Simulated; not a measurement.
# CsBe: one candidate structure

Where does CsBe go from the start given, nickel arsenide type (P6_3/mmc, No. 194)?

Method: DFT PBE, scalar-relativistic, plane waves, PAW.

## (1) Starting point

It takes space group P6_3/mmc (No. 194, hexagonal). Conventional cell: a = 4.292 Å, b = 4.292 Å, c = 6.131 Å, α = 90.00°, β = 90.00°, γ = 120.00°. Around Cs (site symmetry -3m) lie 6 Be at 2.91 Å and 2 Cs at 3.07 Å. Be (site symmetry -6m2) has 6 Cs at 2.91 Å as nearest neighbours.

Structure file:

```cif
data_structure
_symmetry_space_group_name_H-M 'P 1'
_symmetry_Int_Tables_number 1
_cell_length_a 4.2918
_cell_length_b 4.2918
_cell_length_c 6.1312
_cell_angle_alpha 90.000
_cell_angle_beta 90.000
_cell_angle_gamma 120.000
_cell_volume 97.81
loop_
_atom_site_label
_atom_site_type_symbol
_atom_site_fract_x
_atom_site_fract_y
_atom_site_fract_z
_atom_site_occupancy
Cs1 Cs 0.00000 0.00000 0.00000 1
Cs2 Cs 0.00000 0.00000 0.50000 1
Be1 Be 0.33333 0.66667 0.25000 1
Be2 Be 0.66667 0.33333 0.75000 1
```

## (2) A first look at the start

input.yaml

```yaml
crystal:
  lattice:
    - [4.2918482885, 0.0, 0.0]
    - [-2.1459241443, 3.716849647, 0.0]
    - [0.0, 0.0, 6.131212355]
  atoms:
    - { symbol: Cs, position: [0.0, 0.0, 0.0] }
    - { symbol: Cs, position: [0.0, 0.0, 0.5] }
    - { symbol: Be, position: [0.3333333333, 0.6666666667, 0.25] }
    - { symbol: Be, position: [0.6666666667, 0.3333333333, 0.75] }
basis:
  ecutwfc: 420
kpoints:
  mp_grid: { grid: [6, 6, 4] }
hamiltonian:
  xc: pbe
scf:
  occupations: { method: gaussian, width: 0.1 }
  lower_state_search: "off"
output:
  forces: true
  stress: true
  eigenvalues: true
```

Run with:

```console
> dft run input.yaml --threads 1 --pin off --max-ram 2560MiB --backend cpu --events-out ev --progress --plain --runs-dir out
```

Standard output, cut to the lines that bear on the results:

```text
[...]
SCF converged after 6 iterations
Free energy (F): -11517.991042 eV
[...]
E sigma→0 (E₀):  -11517.979457 eV
Entropy (-TS):   -0.023170 eV (-5.792 meV/atom)
Fermi energy:    8.334781 eV
[...]
--- Forces (eV/Å), atoms counted from 1 ---
  atom   1  Cs     0.00000000     0.00000000     0.00000000
  atom   2  Cs     0.00000000     0.00000000     0.00000000
  atom   3  Be    -0.00000000    -0.00000000     0.00000000
  atom   4  Be     0.00000000     0.00000000     0.00000000
[...]
--- Stress (GPa, compression-positive) ---
       11.894329       0.000000       0.000000
        0.000000      11.894329       0.000000
        0.000000       0.000000      21.632817
  P = ⅓ Tr σ = 15.1405 GPa (151.405 kbar)
--- Band table (eV; the first three rows and the last of 21) ---
  k-point 0: bands = ["-14.8641", "-13.7622", "-4.0486", "-1.3158", "-1.3158", "-0.2785", "-0.2785", "1.3708", "4.4740", "7.6020", "7.9221", "7.9803", "7.9803", "10.7834", "11.1202"]
[...]
```

Run time: 1.8 s. Hardware: 1 thread of Arm Neoverse V2, shared host; peak memory 0.34 GiB.

The probe gives pressure 15.1 GPa, largest force 0.00 eV/Å, gap on this mesh none (metal). Stress or forces are large, so a loose relaxation on a coarse mesh comes first.

## (3) A loose first relaxation

Changes to input.yaml since step 2:

```diff
@@ -23 +23,6 @@
   eigenvalues: true
+relax:
+  adjacent_minimum: "off"
+  f_tol: 0.04
+  max_steps: 70
+  cell: { stress_tol: 0.4 }
```

Run with:

```console
> dft run input.yaml --threads 1 --pin off --max-ram 2560MiB --backend cpu --events-out ev --progress --plain --runs-dir out
```

Standard output:

```text
Warning: RAYON_NUM_THREADS=1 ignored (pool sized by the plan → 1); use --threads N
Engine: dft, aarch64-unknown-linux-gnu
Pseudopotentials: kind: paw
Pseudopotential: Cs, paw, valence charge 9, recommended cutoff 420 eV (normal), Cs.paw
Pseudopotential: Be, paw, valence charge 2, recommended cutoff 420 eV (normal), Be.paw
Functional definition: PBE
  parameter kappa = 0.804
  parameter beta = 0.06672455060314922
  exchange = pbe_x(kappa = kappa, mu = beta*pi^2/3)
  correlation = pbe_c(beta = beta)
Crystal: 4 atoms, lattice volume = 97.806 Å³
Basis set: ecut = 420 eV, 1911 PW (Γ), exchange–correlation on 60×60×90 points (8 copies of the dense FFT grid, shifted against one another)
Bands: 15, of which v1, the nominal top of the filled ones, is band 11 counted from 1 (10 counted from 0)
Symmetry: 24 space group operations
Space group: P63/mmc (ITA 194), of the structure as read, at distance tolerance 4.6e-5 Å
k-points: 21 of 144
Non-local potential: Cs, projectors of the file, l = 0: 3, l = 1: 2, l = 2: 2, l = 3: 2
Non-local potential: Be, projectors of the file, l = 0: 2, l = 1: 2, l = 2: 1
PAW form: soft (Blöchl's): semilocal exchange-correlation on the pseudo side does not see the compensation charge
PAW one-centre angular grid: Cs, 194 points (default); XC on 64 Gauss nodes
PAW one-centre angular grid: Be, 110 points (default); XC on 64 Gauss nodes
Initial density: superposition of atomic densities (neutral atoms: chi_scale 0, normalization atom), corrected by the library's trained network
Initial wavefunctions: pseudopotential atomic-orbital guess
Functional: x = pbe(κ = 0.804, μ = 0.2195149727645171), c = pbe(β = 0.06672455060314922)
SCF iter   1: F=—  HF=-11517.988731 eV  |F-HF|=—  |Δ(HF+E_count)|=         —  Δρ=4.71e-3  dr2=1.43e-2  ethr=1.77e-3  ⟨swp⟩=6.7  Hψ=1878  notcnv=0
preconditioner: auto → Kerker (q_TF=auto, 2.128 Å⁻¹)  [metal: Δε(μ)=0.030 eV  Ē_g=8.230 eV  σ=0.100 eV  W_gap=0.17  n_scr=22 (ndim 8)  ℏωp=15.9 eV  f_vac=0.000  D(μ)=4.64/eV (n_scr^D=40)]
SCF iter   2: F=—  HF=-11517.990065 eV  |F-HF|=—  |Δ(HF+E_count)|=   1.33e-3  Δρ=2.72e-3  dr2=5.03e-3  ethr=6.51e-5  ⟨swp⟩=1.5  Hψ=503  notcnv=0
SCF iter   3: F=—  HF=-11517.990990 eV  |F-HF|=—  |Δ(HF+E_count)|=   9.25e-4  Δρ=2.68e-4  dr2=5.79e-5  ethr=2.29e-5  ⟨swp⟩=2.6  Hψ=547  notcnv=0
SCF iter   4: F=—  HF=-11517.991038 eV  |F-HF|=—  |Δ(HF+E_count)|=   4.83e-5  Δρ=7.43e-5  dr2=5.47e-6  ethr=2.63e-7  ⟨swp⟩=2.3  Hψ=542  notcnv=0
SCF iter   5: F=—  HF=-11517.991042 eV  |F-HF|=—  |Δ(HF+E_count)|=   3.48e-6  Δρ=1.55e-5  dr2=4.60e-7  ethr=2.48e-8  ⟨swp⟩=2.7  Hψ=519  notcnv=0
SCF iter   6: F=-11517.991042 eV  HF=-11517.991042 eV  |F-HF|=6.51e-9  |Δ(HF+E_count)|=   1.35e-7  Δρ=5.39e-6  dr2=4.50e-8  ethr=4.55e-10  ⟨swp⟩=5.2  Hψ=1475  notcnv=0
SCF 1 converged in 6 iterations: F = -11517.991042 eV  dr2 = 4.50e-8
relax step   1: F+E_penalty+E_count = -11517.99104193 eV  Δ(F+E_penalty+E_count) = +0.000e0 eV  max|allowed force component| = 7.170e-17 eV/Å  Δτ_max = 0.0000 Å  P = +15.140 GPa  Ω = 97.806 Å³  (6 SCF iters, dr2 threshold 1.00e-7 eV, accepted)
Crystal: 4 atoms, lattice volume = 108.157 Å³
Basis set: ecut = 420 eV, 2127 PW (Γ), exchange–correlation on 60×60×90 points (8 copies of the dense FFT grid, shifted against one another)
Initial density: handed on by an earlier stage of this run
Initial wavefunctions: those handed on with the density
iter 1 solved again at ethr=2.38e-4 eV; its pass at ethr=3.10e-3 eV (dr2=5.25e-2 eV) is discarded
SCF iter   1: F=—  HF=-11518.945922 eV  |F-HF|=—  |Δ(HF+E_count)|=         —  Δρ=5.45e-3  dr2=5.51e-2  ethr=2.38e-4  ⟨swp⟩=1.0  Hψ=2089  notcnv=0
preconditioner: auto → Kerker (q_TF=auto, 2.092 Å⁻¹)  [metal: Δε(μ)=0.032 eV  Ē_g=8.196 eV  σ=0.100 eV  W_gap=0.18  n_scr=22 (ndim 8)  ℏωp=15.1 eV  f_vac=0.000  D(μ)=5.22/eV (n_scr^D=42)]
SCF iter   2: F=—  HF=-11518.932561 eV  |F-HF|=—  |Δ(HF+E_count)|=   1.34e-2  Δρ=3.14e-3  dr2=1.98e-2  ethr=2.38e-4  ⟨swp⟩=1.0  Hψ=315  notcnv=0
SCF iter   3: F=—  HF=-11518.925854 eV  |F-HF|=—  |Δ(HF+E_count)|=   6.71e-3  Δρ=4.46e-4  dr2=1.48e-4  ethr=8.98e-5  ⟨swp⟩=2.3  Hψ=525  notcnv=0
SCF iter   4: F=—  HF=-11518.925891 eV  |F-HF|=—  |Δ(HF+E_count)|=   3.67e-5  Δρ=9.86e-5  dr2=2.07e-5  ethr=6.71e-7  ⟨swp⟩=2.1  Hψ=553  notcnv=0
SCF iter   5: F=—  HF=-11518.925890 eV  |F-HF|=—  |Δ(HF+E_count)|=   1.32e-6  Δρ=2.50e-5  dr2=1.40e-6  ethr=9.41e-8  ⟨swp⟩=2.4  Hψ=529  notcnv=0
SCF iter   6: F=-11518.925890 eV  HF=-11518.925890 eV  |F-HF|=1.84e-8  |Δ(HF+E_count)|=   1.48e-7  Δρ=6.98e-6  dr2=1.01e-7  ethr=1.82e-9  ⟨swp⟩=6.1  Hψ=1592  notcnv=0
SCF 2 converged in 6 iterations: F = -11518.925890 eV  dr2 = 1.01e-7
relax step   2: F+E_penalty+E_count = -11518.92588975 eV  Δ(F+E_penalty+E_count) = -9.348e-1 eV  max|allowed force component| = 1.850e-17 eV/Å  Δτ_max = 0.0000 Å  P = +11.742 GPa  Ω = 108.157 Å³  energy of the carried Pulay correction = -3.877e-4 eV  (6 SCF iters, dr2 threshold 4.00e-7 eV, accepted)
Crystal: 4 atoms, lattice volume = 121.648 Å³
Basis set: ecut = 420 eV, 2405 PW (Γ), exchange–correlation on 60×60×90 points (8 copies of the dense FFT grid, shifted against one another)
iter 1 solved again at ethr=2.58e-4 eV; its pass at ethr=3.10e-3 eV (dr2=5.68e-2 eV) is discarded
SCF iter   1: F=—  HF=-11519.804067 eV  |F-HF|=—  |Δ(HF+E_count)|=         —  Δρ=4.79e-3  dr2=5.88e-2  ethr=2.58e-4  ⟨swp⟩=1.8  Hψ=2240  notcnv=0
preconditioner: auto → Kerker (q_TF=auto, 2.052 Å⁻¹)  [metal: Δε(μ)=0.028 eV  Ē_g=8.109 eV  σ=0.100 eV  W_gap=0.16  n_scr=22 (ndim 8)  ℏωp=14.3 eV  f_vac=0.000  D(μ)=6.00/eV (n_scr^D=54)]
SCF iter   2: F=—  HF=-11519.789370 eV  |F-HF|=—  |Δ(HF+E_count)|=   1.47e-2  Δρ=2.83e-3  dr2=2.24e-2  ethr=2.58e-4  ⟨swp⟩=1.0  Hψ=315  notcnv=0
SCF iter   3: F=—  HF=-11519.781284 eV  |F-HF|=—  |Δ(HF+E_count)|=   8.09e-3  Δρ=5.11e-4  dr2=2.27e-4  ethr=1.02e-4  ⟨swp⟩=2.3  Hψ=547  notcnv=0
SCF iter   4: F=—  HF=-11519.781230 eV  |F-HF|=—  |Δ(HF+E_count)|=   5.37e-5  Δρ=1.16e-4  dr2=2.58e-5  ethr=1.03e-6  ⟨swp⟩=2.0  Hψ=624  notcnv=0
SCF iter   5: F=—  HF=-11519.781225 eV  |F-HF|=—  |Δ(HF+E_count)|=   4.63e-6  Δρ=2.39e-5  dr2=1.03e-6  ethr=1.17e-7  ⟨swp⟩=2.1  Hψ=520  notcnv=0
SCF iter   6: F=-11519.781226 eV  HF=-11519.781226 eV  |F-HF|=1.85e-8  |Δ(HF+E_count)|=   2.66e-7  Δρ=5.05e-6  dr2=6.90e-8  ethr=1.82e-9  ⟨swp⟩=6.2  Hψ=1615  notcnv=0
SCF 3 converged in 6 iterations: F = -11519.781226 eV  dr2 = 6.90e-8
relax step   3: F+E_penalty+E_count = -11519.78122568 eV  Δ(F+E_penalty+E_count) = -8.553e-1 eV  max|allowed force component| = 1.503e-17 eV/Å  Δτ_max = 0.0000 Å  P = +8.252 GPa  Ω = 121.648 Å³  energy of the carried Pulay correction = -8.368e-4 eV  (6 SCF iters, dr2 threshold 4.00e-7 eV, accepted)
[... from here on, the SCF cycles and remarks between the steps are left out ...]
relax step   4: F+E_penalty+E_count = -11520.39449109 eV  Δ(F+E_penalty+E_count) = -6.133e-1 eV  max|allowed force component| = 4.395e-17 eV/Å  Δτ_max = 0.0000 Å  P = +5.575 GPa  Ω = 135.550 Å³  energy of the carried Pulay correction = -1.247e-3 eV  (5 SCF iters, dr2 threshold 4.00e-7 eV, accepted)
relax step   5: F+E_penalty+E_count = -11520.81189826 eV  Δ(F+E_penalty+E_count) = -4.174e-1 eV  max|allowed force component| = 2.949e-17 eV/Å  Δτ_max = 0.0000 Å  P = +3.622 GPa  Ω = 149.593 Å³  energy of the carried Pulay correction = -1.616e-3 eV  (6 SCF iters, dr2 threshold 4.00e-7 eV, accepted)
relax step   6: F+E_penalty+E_count = -11521.08016987 eV  Δ(F+E_penalty+E_count) = -2.683e-1 eV  max|allowed force component| = 8.095e-18 eV/Å  Δτ_max = 0.0000 Å  P = +2.258 GPa  Ω = 163.226 Å³  energy of the carried Pulay correction = -1.939e-3 eV  (6 SCF iters, dr2 threshold 4.00e-7 eV, accepted)
relax step   7: F+E_penalty+E_count = -11521.24249389 eV  Δ(F+E_penalty+E_count) = -1.623e-1 eV  max|allowed force component| = 4.048e-17 eV/Å  Δτ_max = 0.0000 Å  P = +1.299 GPa  Ω = 175.980 Å³  energy of the carried Pulay correction = -2.215e-3 eV  (6 SCF iters, dr2 threshold 4.00e-7 eV, accepted)
relax step   8: F+E_penalty+E_count = -11521.33176967 eV  Δ(F+E_penalty+E_count) = -8.928e-2 eV  max|allowed force component| = 6.823e-17 eV/Å  Δτ_max = 0.0000 Å  P = +0.632 GPa  Ω = 187.165 Å³  energy of the carried Pulay correction = -2.440e-3 eV  (6 SCF iters, dr2 threshold 4.00e-7 eV, accepted)
relax step   9: F+E_penalty+E_count = -11521.37416126 eV  Δ(F+E_penalty+E_count) = -4.239e-2 eV  max|allowed force component| = 7.459e-17 eV/Å  Δτ_max = 0.0000 Å  P = +0.177 GPa  Ω = 196.002 Å³  energy of the carried Pulay correction = -2.609e-3 eV  (5 SCF iters, dr2 threshold 4.00e-7 eV, accepted)
relax step  10: F+E_penalty+E_count = -11521.39252762 eV  Δ(F+E_penalty+E_count) = -1.837e-2 eV  max|allowed force component| = 5.493e-17 eV/Å  Δτ_max = 0.0000 Å  P = +0.020 GPa  Ω = 197.178 Å³  energy of the carried Pulay correction = -2.641e-3 eV  (5 SCF iters, dr2 threshold 4.00e-7 eV, accepted)
relax step  11: F+E_penalty+E_count = -11521.39465824 eV  Δ(F+E_penalty+E_count) = -2.131e-3 eV  max|allowed force component| = 1.850e-17 eV/Å  Δτ_max = 0.0000 Å  P = -0.029 GPa  Ω = 196.782 Å³  energy of the carried Pulay correction = -2.639e-3 eV  (6 SCF iters, accepted)
relax step  12: F+E_penalty+E_count = -11521.53517050 eV  Δ(F+E_penalty+E_count) = -1.405e-1 eV  max|allowed force component| = 4.279e-17 eV/Å  Δτ_max = 0.0000 Å  P = +0.454 GPa  Ω = 196.782 Å³  stress off target by 9.60e-1 GPa  SCF on the basis re-selected at this cell (its energy is not comparable with the rows above)  (6 SCF iters)
relax step  13: F+E_penalty+E_count = -11521.56610270 eV  Δ(F+E_penalty+E_count) = -3.093e-2 eV  max|allowed force component| = 3.238e-17 eV/Å  Δτ_max = 0.0000 Å  P = +0.194 GPa  Ω = 203.442 Å³  energy of the carried Pulay correction = -1.334e-4 eV  (5 SCF iters, dr2 threshold 4.00e-7 eV, accepted)
relax step  14: F+E_penalty+E_count = -11521.58086995 eV  Δ(F+E_penalty+E_count) = -1.477e-2 eV  max|allowed force component| = 3.296e-17 eV/Å  Δτ_max = 0.0000 Å  P = +0.036 GPa  Ω = 207.056 Å³  energy of the carried Pulay correction = -2.251e-4 eV  (5 SCF iters, dr2 threshold 4.00e-7 eV, accepted)
relax step  15: F+E_penalty+E_count = -11521.58595318 eV  Δ(F+E_penalty+E_count) = -5.083e-3 eV  max|allowed force component| = 1.850e-17 eV/Å  Δτ_max = 0.0000 Å  P = -0.036 GPa  Ω = 207.015 Å³  energy of the carried Pulay correction = -2.297e-4 eV  (6 SCF iters, accepted)
Basis set: ecut = 420 eV, 4071 PW (Γ), exchange–correlation on 72×72×144 points (8 copies of the dense FFT grid, shifted against one another)
iter 1 solved again at ethr=1.48e-6 eV; its pass at ethr=3.10e-3 eV (dr2=3.26e-4 eV) is discarded
SCF iter   1: F=—  HF=-11521.586494 eV  |F-HF|=—  |Δ(HF+E_count)|=         —  Δρ=2.74e-5  dr2=1.86e-7  ethr=1.48e-6  ⟨swp⟩=3.0  Hψ=2703  notcnv=0
eigensolver tolerance schedule: the retry pair's looser diagonalisation over-reported the residual by 1749.39 of it (diagonalisation noise at 5.13 of the residual, at the tolerance the schedule requests for it); recorded, not acted on — ethr = c·dr2/N_el stays at c = 1.0e-1
preconditioner: auto → Kerker (q_TF=auto, 1.878 Å⁻¹)  [metal: Δε(μ)=0.037 eV  Ē_g=7.790 eV  σ=0.100 eV  W_gap=0.20  n_scr=22 (ndim 8)  ℏωp=10.9 eV  f_vac=0.000  D(μ)=7.35/eV (n_scr^D=48)]
SCF iter   2: F=—  HF=-11521.586472 eV  |F-HF|=—  |Δ(HF+E_count)|=   2.24e-5  Δρ=1.46e-5  dr2=5.35e-8  ethr=8.47e-10  ⟨swp⟩=3.5  Hψ=753  notcnv=0
SCF iter   3: F=-11521.586474 eV  HF=-11521.586474 eV  |F-HF|=5.46e-9  |Δ(HF+E_count)|=   1.88e-6  Δρ=9.66e-7  dr2=9.63e-10  ethr=1.16e-11  ⟨swp⟩=4.3  Hψ=1538  notcnv=0
SCF 16 converged in 3 iterations: F = -11521.586474 eV  dr2 = 9.63e-10
relax step  16: F+E_penalty+E_count = -11521.58647369 eV  Δ(F+E_penalty+E_count) = -5.205e-4 eV  max|allowed force component| = 1.677e-17 eV/Å  Δτ_max = 0.0000 Å  P = -0.034 GPa  Ω = 207.015 Å³  stress off target by 4.88e-2 GPa  SCF on the basis re-selected at this cell (its energy is not comparable with the rows above)  (3 SCF iters)
basis re-selected at this cell: Δ(F+E_penalty+E_count) = -5.205e-4 eV, ΔP = +0.002 GPa vs the last step (what re-selecting the basis moved, of the pressure what is left beyond the Pulay correction that the steps carried, after the strain that the cell walked since its last selection, with what the two solves' SCF thresholds leave and, on support functions, any second-order correction that the steps lacked; it is no measure of the basis error at this ecutwfc). The dense FFT grid was sized anew with the basis: this SCF ran on 36×36×72 points, the steps before it on 36×36×60, so part of this shift can come from that change (see relax.cell in the input reference). This SCF's stress stands 4.88e-2 GPa from its target on what of the cell is left free (relax.cell.stress_tol is 4.00e-1 GPa) and its largest allowed force component is 1.68e-17 eV/Å (relax.f_tol is 4.00e-2 eV/Å): within both
SCF converged after 3 iterations
Free energy (F): -11521.586474 eV
Harris-Foulkes:  -11521.586474 eV  (|F-HF|=5.46e-9)
Internal energy: -11521.549702 eV  (E = F + TS)
E sigma→0 (E₀):  -11521.568088 eV
Entropy (-TS):   -0.036772 eV (-9.193 meV/atom)
Fermi energy:    2.847738 eV
--- Per-component energies (eV) ---
  E_band       = -155.954814
  E_kinetic    = 307.263961
  E_local      = -684.432043  (includes V_loc(G=0)·N_el)
  E_nonlocal   = 73.691583
  E_hartree    = 237.031476
  E_xc         = -378.469051
  E_vxc        = -281.859525  (∫ρ·V_xc dr)
  E_paw        = -10252.799565  (= ΣΔE_a)
  E_vpaw       = -44.682196  (= ΣTr[D̂ρ^β])
  E_aug_tail   = -0.000003  (compensation charges beyond the density's cutoff)
  E_ewald      = -823.836058
  E_smearing   = -0.036772  (= −TS)
  E_closure    = -0.000000  (closes the sum)
  Σ components = -11521.586474   (vs F -11521.586474, Δ=0.00e0)
--- Forces (eV/Å), atoms counted from 1 ---
  atom   1  Cs     0.00000000     0.00000000     0.00000000
  atom   2  Cs     0.00000000     0.00000000     0.00000000
  atom   3  Be     0.00000000     0.00000000     0.00000000
  atom   4  Be    -0.00000000    -0.00000000     0.00000000
  max |Σ_I F_I| component: 6.94e-18 eV/Å
--- Stress (GPa, compression-positive) ---
       -0.048836       0.000000      -0.000000
        0.000000      -0.048836      -0.000000
       -0.000000      -0.000000      -0.003247
  P = ⅓ Tr σ = -0.0336 GPa (-0.336 kbar)
--- Band table (eV; the first three rows and the last of 21) ---
  k-point 0: bands = ["-19.9925", "-19.9830", "-7.0012", "-6.7400", "-6.7281", "-6.7281", "-6.7057", "-6.7057", "-0.7348", "0.3425", "1.9732", "4.1142", "4.1142", "4.3021", "4.6477"]
  k-point 1: bands = ["-19.9911", "-19.9844", "-6.9650", "-6.7805", "-6.7249", "-6.7249", "-6.7090", "-6.7090", "-0.6157", "0.1115", "2.2880", "3.7011", "4.1988", "4.1988", "4.7696"]
  k-point 2: bands = ["-19.9878", "-19.9878", "-6.8750", "-6.8750", "-6.7170", "-6.7170", "-6.7170", "-6.7170", "-0.2962", "-0.2962", "2.9506", "2.9506", "4.4382", "4.4382", "4.4382"]
  k-point 20: bands = ["-19.9680", "-19.9680", "-6.9353", "-6.9353", "-6.9313", "-6.9313", "-6.7957", "-6.7957", "0.4967", "0.4967", "2.8831", "2.8831", "3.3483", "3.3483", "3.5084"]
--- Relaxed structure (14 steps of the walk, 14 accepted, 2 SCFs on fresh bases) ---
  F+E_penalty+E_count = -11521.58647369 eV   max|allowed force component| = 1.677e-17 eV/Å   (the final SCF, on the basis selected at the relaxed cell)
  cell:  # Å, volume = 207.0146 Å³
    - [4.932126775981709, 3.3174205762603796e-11, 0.0]
    - [-2.466063388019584, 4.271347082669014, 0.0]
    - [0.0, 0.0, 9.826566724780326]
  atoms:
    - { symbol: Cs, position: [-2.2565252765166967e-34, 6.293845648501828e-34, 3.047117350915647e-35] }
    - { symbol: Cs, position: [-2.0693524593844393e-34, 6.46251814805776e-34, 0.49999999999999994] }
    - { symbol: Be, position: [0.33333333333333326, 0.6666666666666665, 0.24999999999999997] }
    - { symbol: Be, position: [0.6666666666666665, 0.33333333333333326, 0.75] }
```

Wall time 40 s (1 thread of Arm Neoverse V2, shared host); peak memory 0.43 GiB.

Step by step:

| step | E - E(step 1) (eV/cell) | largest force component (eV/Å) | pressure (GPa) | volume (Å³) |
| --- | --- | --- | --- | --- |
| 1 | 0.0000 | 0.0000 | 15.14 | 97.81 |
| 2 | -0.9348 | 0.0000 | 11.74 | 108.16 |
| 3 | -1.7902 | 0.0000 | 8.25 | 121.65 |
| 4 | -2.4034 | 0.0000 | 5.57 | 135.55 |
| 5 | -2.8209 | 0.0000 | 3.62 | 149.59 |
| 6 | -3.0891 | 0.0000 | 2.26 | 163.23 |
| 7 | -3.2515 | 0.0000 | 1.30 | 175.98 |
| 8 | -3.3407 | 0.0000 | 0.63 | 187.16 |
| 9 | -3.3831 | 0.0000 | 0.18 | 196.00 |
| 10 | -3.4015 | 0.0000 | 0.02 | 197.18 |
| 11 | -3.4036 | 0.0000 | -0.03 | 196.78 |
| 12 | -3.5441 | 0.0000 | 0.45 | 196.78 |
| 13 | -3.5751 | 0.0000 | 0.19 | 203.44 |
| 14 | -3.5898 | 0.0000 | 0.04 | 207.06 |
| 15 | -3.5949 | 0.0000 | -0.04 | 207.01 |
| 16 | -3.5954 | 0.0000 | -0.03 | 207.01 |

Step 1 is the start. Steps 12, 16 each repeat the geometry before them on a plane-wave basis chosen anew, so the energy can jump there without any move.

|  | before | after | change |
| --- | --- | --- | --- |
| a (Å) | 4.292 | 4.932 | +14.9 % |
| b (Å) | 4.292 | 4.932 | +14.9 % |
| c (Å) | 6.131 | 9.827 | +60.3 % |
| volume (Å³/atom) | 24.45 | 51.75 | +111.7 % |
| shortest distance (Å) | 2.914 | 3.761 | +29.1 % |
| space group (0.01 Å) | P6_3/mmc | P6_3/mmc | same |

Forces and stress were held to the start's 24 operations: a distortion of lower symmetry was not tested.

(Continued in part 2 of 3.)
